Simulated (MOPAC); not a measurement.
# Si2NH4ClF (SMILES F[SiH]N[SiH2]Cl): a chain of runs

Aim: a structure relaxation (doublet Si2NH4ClF, PM7), then vibrational wavenumbers (doublet Si2NH4ClF, PM7), then the charge distribution (doublet Si2NH4ClF, PM7), then a single-point energy (singlet Si2NH4ClF+, PM7), then a geometry optimisation (singlet Si2NH4ClF+, PM7) of ClFH4NSi2. 

Program for the calculation: MOPAC 23.2.5.

4 further runs of the same task are left out: 2 that didn't finish, 2 set aside as unsound or not needed.

### Step 1. The system as given

Si2NH4ClF has 9 atoms, charge 0, and is taken as a doublet. As SMILES, `F[SiH]N[SiH2]Cl`. The shape is that of a GFN2-xTB optimisation. This is one conformer, not always the lowest. The run starts from this shape.

Bond lengths: F1–Si2 1.621 Å, Si2–N3 1.727 Å, N3–Si4 1.733 Å, Si4–Cl5 2.017 Å, Si2–H6 1.454 Å, N3–H7 1.007 Å, Si4–H8 1.459 Å, Si4–H9 1.457 Å. Some angles: F1–Si2–N3 104.0°, Si2–N3–Si4 127.9°, N3–Si4–Cl5 104.9°, F1–Si2–H6 103.1°, N3–Si2–H6 113.6°, Si2–N3–H7 115.5°, Si4–N3–H7 116.5°, N3–Si4–H8 110.9°, N3–Si4–H9 109.8°, Cl5–Si4–H8 108.7°.

### Step 2. A structure relaxation at PM7 (run 1)

calc.mop reads:

```
PM7 DOUBLET GNORM=0.05 UHF CYCLES=300 AUX(PRECISION=6) T=10M THREADS=1
PM7 optimise
F[SiH]N[SiH2]Cl
F     -1.586230 1    -1.624990 1    -0.391720 1
Si    -1.875070 1    -0.046270 1    -0.166150 1
N     -0.302710 1     0.666150 1    -0.128230 1
Si     1.231570 1    -0.139270 1    -0.106320 1
Cl     2.579970 1     1.321180 1     0.237500 1
H     -2.558700 1    -0.015280 1     1.116360 1
H     -0.281280 1     1.672320 1    -0.156620 1
H      1.519070 1    -0.744510 1    -1.401860 1
H      1.273370 1    -1.089330 1     0.997040 1
```

Command:

```sh
mopac calc.mop
```

calc.out:

```text
MOPAC v23.2.5
PM7 CALCULATION RESULTS

 *  PM7        - The PM7 Hamiltonian to be used
 *  DOUBLET    - SPIN STATE DEFINED AS A DOUBLET
 *  UHF        - UNRESTRICTED HARTREE-FOCK CALCULATION
 *  THREADS=1  - MULTI-THREADING NOT USED
 *  CYCLES=    - DO A MAXIMUM OF 300 STEPS
 *  GNORM      - EXIT WHEN GRADIENT NORM DROPS BELOW 0.050
 *  AUX        - OUTPUT AUXILIARY INFORMATION
PM7 DOUBLET GNORM=0.05 UHF CYCLES=300 AUX(PRECISION=6) T=10M THREADS=1
 PM7 optimise
 F[SiH]N[SiH2]Cl
   ATOM   CHEMICAL          X               Y               Z
  NUMBER   SYMBOL      (ANGSTROMS)     (ANGSTROMS)     (ANGSTROMS)

     1       F         -1.58623000  *  -1.62499000  *  -0.39172000  *
     2      Si         -1.87507000  *  -0.04627000  *  -0.16615000  *
     3       N         -0.30271000  *   0.66615000  *  -0.12823000  *
     4      Si          1.23157000  *  -0.13927000  *  -0.10632000  *
     5      Cl          2.57997000  *   1.32118000  *   0.23750000  *
     6       H         -2.55870000  *  -0.01528000  *   1.11636000  *
     7       H         -0.28128000  *   1.67232000  *  -0.15662000  *
     8       H          1.51907000  *  -0.74451000  *  -1.40186000  *
     9       H          1.27337000  *  -1.08933000  *   0.99704000  *

          CARTESIAN COORDINATES

    NO.       ATOM           X           Y           Z

     1         F         -1.5862     -1.6250     -0.3917
     2        Si         -1.8751     -0.0463     -0.1661
     3         N         -0.3027      0.6662     -0.1282
     4        Si          1.2316     -0.1393     -0.1063
     5        Cl          2.5800      1.3212      0.2375
     6         H         -2.5587     -0.0153      1.1164
     7         H         -0.2813      1.6723     -0.1566
     8         H          1.5191     -0.7445     -1.4019
     9         H          1.2734     -1.0893      0.9970

           Empirical Formula: H4 N F Si2 Cl  =     9 atoms

      MOLECULAR POINT GROUP   :   C1

 DOUBLET STATE CALCULATION

          UHF CALCULATION, NO. OF ALPHA ELECTRONS =   16
                           NO. OF BETA  ELECTRONS =   15

          Geometry optimization using EF

          DIAGONAL MATRIX USED AS START HESSIAN

 CYCLE:     1 TIME:   0.016 TIME LEFT: 10.00M  GRAD.:    96.578 HEAT: -128.8005
 CYCLE:     2 TIME:   0.008 TIME LEFT: 10.00M  GRAD.:   152.232 HEAT: -129.7198
 CYCLE:     3 TIME:   0.008 TIME LEFT: 10.00M  GRAD.:    75.084 HEAT: -136.0492
 CYCLE:     4 TIME:   0.008 TIME LEFT: 10.00M  GRAD.:    39.012 HEAT: -138.0100
 CYCLE:     5 TIME:   0.008 TIME LEFT: 10.00M  GRAD.:    27.105 HEAT: -139.4449
 CYCLE:     6 TIME:   0.008 TIME LEFT: 10.00M  GRAD.:    29.531 HEAT: -140.5165
 CYCLE:     7 TIME:   0.008 TIME LEFT: 10.00M  GRAD.:    33.304 HEAT: -141.1005
 CYCLE:     8 TIME:   0.008 TIME LEFT: 10.00M  GRAD.:    26.588 HEAT: -141.6354
 CYCLE:     9 TIME:   0.008 TIME LEFT: 10.00M  GRAD.:    16.213 HEAT: -142.1847
 CYCLE:    10 TIME:   0.000 TIME LEFT: 10.00M  GRAD.:    16.285 HEAT: -142.6582
 CYCLE:    11 TIME:   0.008 TIME LEFT: 10.00M  GRAD.:    23.063 HEAT: -143.1237
 CYCLE:    12 TIME:   0.008 TIME LEFT: 10.00M  GRAD.:    14.675 HEAT: -143.5255
 CYCLE:    13 TIME:   0.008 TIME LEFT: 10.00M  GRAD.:    14.445 HEAT: -143.8708
 CYCLE:    14 TIME:   0.008 TIME LEFT: 10.00M  GRAD.:    14.440 HEAT: -144.2140
 CYCLE:    15 TIME:   0.008 TIME LEFT: 10.00M  GRAD.:    12.697 HEAT: -144.4497
 CYCLE:    16 TIME:   0.000 TIME LEFT: 10.00M  GRAD.:    11.852 HEAT: -144.6210
 CYCLE:    17 TIME:   0.008 TIME LEFT: 10.00M  GRAD.:     9.654 HEAT: -144.8024
 CYCLE:    18 TIME:   0.008 TIME LEFT: 10.00M  GRAD.:     7.681 HEAT: -145.0225
 CYCLE:    19 TIME:   0.008 TIME LEFT: 10.00M  GRAD.:     8.472 HEAT: -145.2237
 CYCLE:    20 TIME:   0.008 TIME LEFT: 10.00M  GRAD.:     9.955 HEAT: -145.3964
 CYCLE:    21 TIME:   0.008 TIME LEFT: 10.00M  GRAD.:     7.746 HEAT: -145.5836
 CYCLE:    22 TIME:   0.008 TIME LEFT: 10.00M  GRAD.:     9.306 HEAT: -145.7195
 CYCLE:    23 TIME:   0.008 TIME LEFT: 10.00M  GRAD.:     7.277 HEAT: -145.8019
 CYCLE:    24 TIME:   0.008 TIME LEFT: 10.00M  GRAD.:     6.065 HEAT: -145.9175
 CYCLE:    25 TIME:   0.008 TIME LEFT: 10.00M  GRAD.:     8.254 HEAT: -146.0524
 CYCLE:    26 TIME:   0.008 TIME LEFT: 10.00M  GRAD.:     5.155 HEAT: -146.1427
 CYCLE:    27 TIME:   0.008 TIME LEFT: 10.00M  GRAD.:     4.675 HEAT: -146.1847
 CYCLE:    28 TIME:   0.000 TIME LEFT: 10.00M  GRAD.:     4.830 HEAT: -146.2283
 CYCLE:    29 TIME:   0.008 TIME LEFT: 10.00M  GRAD.:     4.714 HEAT: -146.3057
 CYCLE:    30 TIME:   0.008 TIME LEFT: 10.00M  GRAD.:     3.693 HEAT: -146.3364
 CYCLE:    31 TIME:   0.008 TIME LEFT: 10.00M  GRAD.:     4.491 HEAT: -146.3726
 CYCLE:    32 TIME:   0.000 TIME LEFT: 10.00M  GRAD.:     5.079 HEAT: -146.4025
 CYCLE:    33 TIME:   0.008 TIME LEFT: 10.00M  GRAD.:     9.214 HEAT: -146.4803
 CYCLE:    34 TIME:   0.008 TIME LEFT: 10.00M  GRAD.:    10.032 HEAT: -146.5717
 CYCLE:    35 TIME:   0.008 TIME LEFT: 10.00M  GRAD.:    10.515 HEAT: -146.8083
 CYCLE:    36 TIME:   0.008 TIME LEFT: 10.00M  GRAD.:    12.707 HEAT: -147.0229
 CYCLE:    37 TIME:   0.016 TIME LEFT: 10.00M  GRAD.:    15.303 HEAT: -147.0770
 CYCLE:    38 TIME:   0.008 TIME LEFT: 10.00M  GRAD.:     7.038 HEAT: -147.1956
 CYCLE:    39 TIME:   0.000 TIME LEFT: 10.00M  GRAD.:     7.430 HEAT: -147.2553
 CYCLE:    40 TIME:   0.008 TIME LEFT: 10.00M  GRAD.:     8.901 HEAT: -147.3508
 CYCLE:    41 TIME:   0.008 TIME LEFT: 10.00M  GRAD.:     9.768 HEAT: -147.4278
 CYCLE:    42 TIME:   0.008 TIME LEFT:  9.99M  GRAD.:     8.845 HEAT: -147.4819
 CYCLE:    43 TIME:   0.008 TIME LEFT:  9.99M  GRAD.:     5.322 HEAT: -147.5492
 CYCLE:    44 TIME:   0.008 TIME LEFT:  9.99M  GRAD.:     4.329 HEAT: -147.6201
 CYCLE:    45 TIME:   0.008 TIME LEFT:  9.99M  GRAD.:     7.246 HEAT: -147.6941
 CYCLE:    46 TIME:   0.008 TIME LEFT:  9.99M  GRAD.:    10.448 HEAT: -147.7955
 CYCLE:    47 TIME:   0.008 TIME LEFT:  9.99M  GRAD.:     6.014 HEAT: -147.8735
 CYCLE:    48 TIME:   0.000 TIME LEFT:  9.99M  GRAD.:     6.642 HEAT: -147.9766
 CYCLE:    49 TIME:   0.008 TIME LEFT:  9.99M  GRAD.:     7.370 HEAT: -148.0595
 CYCLE:    50 TIME:   0.008 TIME LEFT:  9.99M  GRAD.:     8.993 HEAT: -148.1129
 CYCLE:    51 TIME:   0.008 TIME LEFT:  9.99M  GRAD.:    10.916 HEAT: -148.1933
 CYCLE:    52 TIME:   0.016 TIME LEFT:  9.99M  GRAD.:    11.752 HEAT: -148.2338
 CYCLE:    53 TIME:   0.008 TIME LEFT:  9.99M  GRAD.:     6.885 HEAT: -148.3325
 CYCLE:    54 TIME:   0.000 TIME LEFT:  9.99M  GRAD.:     5.472 HEAT: -148.3860
 CYCLE:    55 TIME:   0.008 TIME LEFT:  9.99M  GRAD.:     5.670 HEAT: -148.4424
 CYCLE:    56 TIME:   0.008 TIME LEFT:  9.99M  GRAD.:     4.966 HEAT: -148.4843
 CYCLE:    57 TIME:   0.008 TIME LEFT:  9.99M  GRAD.:     3.650 HEAT: -148.4997
 CYCLE:    58 TIME:   0.008 TIME LEFT:  9.99M  GRAD.:     2.984 HEAT: -148.5225
 CYCLE:    59 TIME:   0.000 TIME LEFT:  9.99M  GRAD.:     2.640 HEAT: -148.5401
 CYCLE:    60 TIME:   0.008 TIME LEFT:  9.99M  GRAD.:     3.872 HEAT: -148.5496
 CYCLE:    61 TIME:   0.008 TIME LEFT:  9.99M  GRAD.:     1.486 HEAT: -148.5583
 CYCLE:    62 TIME:   0.008 TIME LEFT:  9.99M  GRAD.:     1.164 HEAT: -148.5613
 CYCLE:    63 TIME:   0.008 TIME LEFT:  9.99M  GRAD.:     1.584 HEAT: -148.5659
 CYCLE:    64 TIME:   0.008 TIME LEFT:  9.99M  GRAD.:     1.259 HEAT: -148.5695
 CYCLE:    65 TIME:   0.008 TIME LEFT:  9.99M  GRAD.:     1.817 HEAT: -148.5730
 CYCLE:    66 TIME:   0.000 TIME LEFT:  9.99M  GRAD.:     1.127 HEAT: -148.5748
 CYCLE:    67 TIME:   0.008 TIME LEFT:  9.99M  GRAD.:     0.661 HEAT: -148.5776
 CYCLE:    68 TIME:   0.008 TIME LEFT:  9.99M  GRAD.:     0.654 HEAT: -148.5795
 CYCLE:    69 TIME:   0.008 TIME LEFT:  9.99M  GRAD.:     0.706 HEAT: -148.5820
 CYCLE:    70 TIME:   0.008 TIME LEFT:  9.99M  GRAD.:     0.619 HEAT: -148.5826
 CYCLE:    71 TIME:   0.000 TIME LEFT:  9.99M  GRAD.:     0.559 HEAT: -148.5830
 CYCLE:    72 TIME:   0.008 TIME LEFT:  9.99M  GRAD.:     0.575 HEAT: -148.5832
 CYCLE:    73 TIME:   0.008 TIME LEFT:  9.99M  GRAD.:     0.702 HEAT: -148.5835
 CYCLE:    74 TIME:   0.008 TIME LEFT:  9.99M  GRAD.:     0.455 HEAT: -148.5840
 CYCLE:    75 TIME:   0.008 TIME LEFT:  9.99M  GRAD.:     0.363 HEAT: -148.5847
 CYCLE:    76 TIME:   0.008 TIME LEFT:  9.99M  GRAD.:     0.342 HEAT: -148.5852
 CYCLE:    77 TIME:   0.008 TIME LEFT:  9.99M  GRAD.:     0.925 HEAT: -148.5849
 CYCLE:    78 TIME:   0.000 TIME LEFT:  9.99M  GRAD.:     0.583 HEAT: -148.5863
 CYCLE:    79 TIME:   0.008 TIME LEFT:  9.99M  GRAD.:     0.527 HEAT: -148.5866
 CYCLE:    80 TIME:   0.008 TIME LEFT:  9.99M  GRAD.:     0.741 HEAT: -148.5870
 CYCLE:    81 TIME:   0.008 TIME LEFT:  9.99M  GRAD.:     0.527 HEAT: -148.5874
 CYCLE:    82 TIME:   0.008 TIME LEFT:  9.99M  GRAD.:     0.406 HEAT: -148.5879
 CYCLE:    83 TIME:   0.008 TIME LEFT:  9.99M  GRAD.:     0.334 HEAT: -148.5885
 CYCLE:    84 TIME:   0.000 TIME LEFT:  9.99M  GRAD.:     0.412 HEAT: -148.5891
 CYCLE:    85 TIME:   0.008 TIME LEFT:  9.99M  GRAD.:     0.361 HEAT: -148.5893
 CYCLE:    86 TIME:   0.023 TIME LEFT:  9.99M  GRAD.:     3.288 HEAT: -148.5849
 CYCLE:    87 TIME:   0.000 TIME LEFT:  9.99M  GRAD.:     0.251 HEAT: -148.5895
 CYCLE:    88 TIME:   0.008 TIME LEFT:  9.99M  GRAD.:     0.211 HEAT: -148.5896
 CYCLE:    89 TIME:   0.008 TIME LEFT:  9.99M  GRAD.:     0.311 HEAT: -148.5896
 CYCLE:    90 TIME:   0.008 TIME LEFT:  9.99M  GRAD.:     0.139 HEAT: -148.5899
 CYCLE:    91 TIME:   0.008 TIME LEFT:  9.99M  GRAD.:     0.082 HEAT: -148.5899
 CYCLE:    92 TIME:   0.000 TIME LEFT:  9.99M  GRAD.:     0.061 HEAT: -148.5899
 CYCLE:    93 TIME:   0.008 TIME LEFT:  9.99M  GRAD.:     0.059 HEAT: -148.5899
 CYCLE:    94 TIME:   0.008 TIME LEFT:  9.99M  GRAD.:     0.044 HEAT: -148.5899

     GRADIENT =  0.04421 IS LESS THAN CUTOFF =  0.05000

 -------------------------------------------------------------------------------
 PM7 DOUBLET GNORM=0.05 UHF CYCLES=300 AUX(PRECISION=6) T=10M THREADS=1
 PM7 optimise
 F[SiH]N[SiH2]Cl

     GEOMETRY OPTIMISED USING EIGENVECTOR FOLLOWING (EF).
     SCF FIELD WAS ACHIEVED

                              PM7 CALCULATION

          FINAL HEAT OF FORMATION =       -148.58991 KCAL/MOL =    -621.70018 KJ/MOL

          COSMO AREA              =        148.40 SQUARE ANGSTROMS
          COSMO VOLUME            =        147.59 CUBIC ANGSTROMS

          GRADIENT NORM           =          0.04421          =       0.01474 PER ATOM
          IONIZATION POTENTIAL    =          9.041430 EV
          ALPHA SOMO LUMO (EV)    =         -9.041 -0.552
          BETA  SOMO LUMO (EV)    =        -10.777 -1.613
          NO. OF ALPHA ELECTRONS  =         16
          NO. OF BETA  ELECTRONS  =         15
          MOLECULAR WEIGHT        =        128.6607         POINT GROUP:  C1

          MOLECULAR DIMENSIONS (Angstroms)

            Atom       Atom       Distance
            H     8    H     6     5.37346
            H     7    H     9     3.17515
            H     8   Cl     5     2.59570

          SCF CALCULATIONS        =        102

          WALL-CLOCK TIME         =      0.672 SECONDS
          COMPUTATION TIME        =      0.664 SECONDS

   ATOM   CHEMICAL          X               Y               Z
  NUMBER   SYMBOL      (ANGSTROMS)     (ANGSTROMS)     (ANGSTROMS)

     1       F         -1.41528211  *  -1.46585267  *   0.74525296  *
     2      Si         -1.68081727  *  -0.13064936  *   0.00196966  *
     3       N         -0.34475156  *   0.63446640  *  -0.80466952  *
     4      Si          1.35379777  *   0.12583761  *  -0.73693413  *
     5      Cl          2.18248694  *   0.79151921  *   1.00066206  *
     6       H         -2.99009294  *   0.46161922  *  -0.05673156  *
     7       H         -0.52790483  *   1.56526018  *  -1.23587721  *
     8       H          2.06577949  *   0.73837010  *  -1.85551664  *
     9       H          1.50600647  *  -1.32752554  *  -0.79637532  *

                             CARTESIAN COORDINATES

   1    F       -1.415282109    -1.465852665     0.745252962
   2   Si       -1.680817272    -0.130649359     0.001969659
   3    N       -0.344751563     0.634466399    -0.804669516
   4   Si        1.353797771     0.125837611    -0.736934127
   5   Cl        2.182486944     0.791519211     1.000662056
   6    H       -2.990092941     0.461619222    -0.056731559
   7    H       -0.527904833     1.565260185    -1.235877206
   8    H        2.065779492     0.738370102    -1.855516643
   9    H        1.506006472    -1.327525538    -0.796375317

           Empirical Formula: H4 N F Si2 Cl  =     9 atoms

      MOLECULAR POINT GROUP   :   C1

          ALPHA EIGENVALUES
 -40.74900 -36.43379 -25.88952 -18.14971 -17.14815 -16.31846 -16.11071 -15.47519
 -15.36878 -14.04819 -13.91068 -13.50631 -12.12943 -11.52667 -11.47390  -9.04143
  -0.55246   0.07056   1.32293   1.81798   2.20084   4.66407   5.86250   6.55846
  20.31676  20.74945  21.08969  21.34465  21.52237  21.83313  22.11064  22.44329
  22.83181  23.15189  70.42015  70.50684  70.58181  70.94300  70.94807

           BETA EIGENVALUES
 -40.66558 -36.04253 -25.84395 -18.09619 -17.06836 -16.21984 -15.92466 -15.43175
 -15.33713 -13.92515 -13.81586 -13.47910 -11.76866 -11.47970 -10.77745  -1.61343
  -0.40362   0.21643   1.37896   1.83919   2.26303   4.85332   6.18212   6.65320
  20.47779  20.80832  21.13199  21.49951  21.66719  21.98442  22.22358  22.46456
  22.88540  23.19412  70.42784  70.51305  70.58908  70.94467  70.94998

              NET ATOMIC CHARGES AND DIPOLE CONTRIBUTIONS

  ATOM NO.   TYPE          CHARGE      No. of ELECS.   s-Pop       p-Pop       d-Pop
    1          F          -0.300137        7.3001     1.91498     5.38516
    2         Si           0.294014        3.7060     0.75654     2.71201     0.23743
    3          N          -0.659243        5.6592     1.53739     4.12185
    4         Si           0.297546        3.7025     0.88711     2.60692     0.20843
    5         Cl          -0.237795        7.2378     1.98154     5.25340     0.00286
    6          H           0.114338        0.8857     0.88566
    7          H           0.317281        0.6827     0.68272
    8          H           0.081912        0.9181     0.91809
    9          H           0.092084        0.9079     0.90792
 DIPOLE           X         Y         Z       TOTAL
 POINT-CHG.    -0.767     1.538    -3.717     4.095
 HYBRID         0.413    -0.230     0.863     0.984
 SUM           -0.354     1.308    -2.853     3.159

          ATOMIC ORBITAL ELECTRON POPULATIONS

     Atom    s        px        py        pz      x^2-y^2     xz        z^2       yz        xy
    1  F   1.91498   1.91009   1.63683   1.83824
    2 Si   0.75654   0.90857   0.78345   1.02000   0.05532   0.03395   0.04216   0.04213   0.06387
    3  N   1.53739   1.25353   1.31693   1.55138
    4 Si   0.88711   0.68486   1.06401   0.85804   0.05496   0.05751   0.03798   0.02269   0.03529
    5 Cl   1.98154   1.85465   1.89139   1.50736   0.00045   0.00100   0.00074   0.00047   0.00020
    6  H   0.88566
    7  H   0.68272
    8  H   0.91809
    9  H   0.90792

                    (SZ)    =    0.500000
                    (S**2)  =    0.751680

          ATOMIC ORBITAL SPIN POPULATIONS

    Atom   Total    s     px     py     pz   x^2-y^2  xz     z^2    yz     xy
         Atomic
    1  F  0.0304  0.001  0.001  0.003  0.027
    2 Si  0.8031  0.024  0.026  0.206  0.549 -0.000  0.002 -0.003 -0.000 -0.000
    3  N  0.1887  0.008  0.013  0.044  0.124
    4 Si -0.0082 -0.001 -0.009 -0.001  0.000  0.000  0.001  0.000  0.000  0.000
    5 Cl  0.0098 -0.000  0.004 -0.000  0.006  0.000 -0.000  0.000 -0.000  0.000
    6  H -0.0195 -0.020
    7  H -0.0074 -0.007
    8  H  0.0009  0.001
    9  H  0.0023  0.002

 *                    *
 * JOB ENDED NORMALLY *
 *                    *

 TOTAL JOB TIME:             0.67 SECONDS

 == MOPAC DONE ==
```

Run time: 0.68 s. Hardware: 1 thread of Arm Neoverse V1, shared host.

Step by step:

```
step  energy from the first frame kept (eV)  largest force (eV/Å)
   0                                 0.0000                3.1051
   4                                -0.4616                0.6093
   8                                -0.5804                0.4483
  12                                -0.6535                0.2779
  16                                -0.6939                0.1950
  20                                -0.7278                0.1867
  24                                -0.7481                0.1813
  28                                -0.7591                0.1183
  32                                -0.7667                0.2679
  36                                -0.7925                0.4580
  40                                -0.8078                0.2384
  44                                -0.8193                0.1554
  48                                -0.8352                0.1419
  52                                -0.8470                0.1752
  56                                -0.8542                0.1003
  60                                -0.8568                0.0343
  64                                -0.8574                0.0402
  68                                -0.8578                0.0184
  72                                -0.8579                0.0152
  76                                -0.8579                0.0223
  80                                -0.8580                0.0124
  84                                -0.8581                0.0095
  88                                -0.8581                0.0076
  92                                -0.8582                0.0012
  93                                -0.8582                0.0011
```

After the run. Bond lengths: F1–Si2 1.551 Å, Si2–N3 1.738 Å, N3–Si4 1.774 Å, Si4–Cl5 2.037 Å, Si2–H6 1.438 Å, N3–H7 1.042 Å, Si4–H8 1.461 Å, Si4–H9 1.463 Å. Some angles: F1–Si2–N3 118.0°, Si2–N3–Si4 126.3°, N3–Si4–Cl5 109.2°, F1–Si2–H6 122.0°, N3–Si2–H6 120.0°, Si2–N3–H7 116.8°, Si4–N3–H7 116.1°, N3–Si4–H8 108.5°, N3–Si4–H9 112.5°, Cl5–Si4–H8 108.5°.

### Step 3. The harmonic vibrations at PM7 (run 2)

job.mop reads:

```
CHARGE=0 FORCE UHF THERMO(100,1000,300) DOUBLET PM7 THREADS=1 AUX(PRECISION=6)
ClFH4NSi2

F     -1.415282 1    -1.465853 1     0.745253 1
Si    -1.680817 1    -0.130649 1     0.001970 1
N     -0.344752 1     0.634466 1    -0.804670 1
Si     1.353798 1     0.125838 1    -0.736934 1
Cl     2.182487 1     0.791519 1     1.000662 1
H     -2.990093 1     0.461619 1    -0.056732 1
H     -0.527905 1     1.565260 1    -1.235877 1
H      2.065779 1     0.738370 1    -1.855517 1
H      1.506006 1    -1.327526 1    -0.796375 1
```

Command:

```sh
mopac job.mop
```

job.out, cut to the lines that bear on the results:

```text
MOPAC v23.2.5
PM7 CALCULATION RESULTS
[...]
           Empirical Formula: H4 N F Si2 Cl  =     9 atoms
      MOLECULAR POINT GROUP   :   C1
[...]
 DIPOLE           X         Y         Z       TOTAL
 POINT-CHG.     3.236     0.330     2.487     4.095
 HYBRID        -0.682     0.155    -0.693     0.984
 SUM            2.554     0.485     1.794     3.159
          GRADIENT NORM =   0.04488
[...]
          ZERO POINT ENERGY      27.578 KCAL/MOL
[...]
 FREQUENCY            26.42         Si2 -- Si4         +19.2% (742.1%)      2.2%
[...]
 FREQUENCY            81.71         Si2 -- Si4         +20.1% (215.3%)      1.8%
[...]
 FREQUENCY          2289.26         Si4 -- H 9         +86.3% ( 93.7%)     99.8%
[...]
 FREQUENCY          2302.88         Si4 -- H 8         +87.3% ( 93.2%)     99.7%
[...]
 FREQUENCY          2382.48         Si2 -- H 6         +99.3% (100.0%)    100.0%
[...]
 FREQUENCY          2673.16         N 3 -- H 7         +99.0% ( 99.9%)    100.0%
[...]
           FORCE CONSTANT IN CARTESIAN COORDINATES (Millidynes/A)
    ATOM   CHEMICAL       X               Y               Z
   NUMBER   SYMBOL  FORCE CONSTANT  FORCE CONSTANT  FORCE CONSTANT
      1       F        5.922299        0.334533        0.045191
      2      Si        8.094998        6.469683        0.370647
      3       N        5.845146        6.786575        0.652327
      4      Si        5.109536        5.241257        4.104902
      5      Cl        0.285944        0.269458        2.887270
      6       H        1.133117        2.418638        0.058644
      7       H        4.012222        0.841804        0.115688
      8       H        1.422468        1.639863        0.574087
      9       H        2.270475        0.320378        1.017034
[...]
 * JOB ENDED NORMALLY *
[...]
```

It took 0.54 s on 1 thread of Arm Neoverse V1, shared host.

(Part 1 of 2 ends here.)
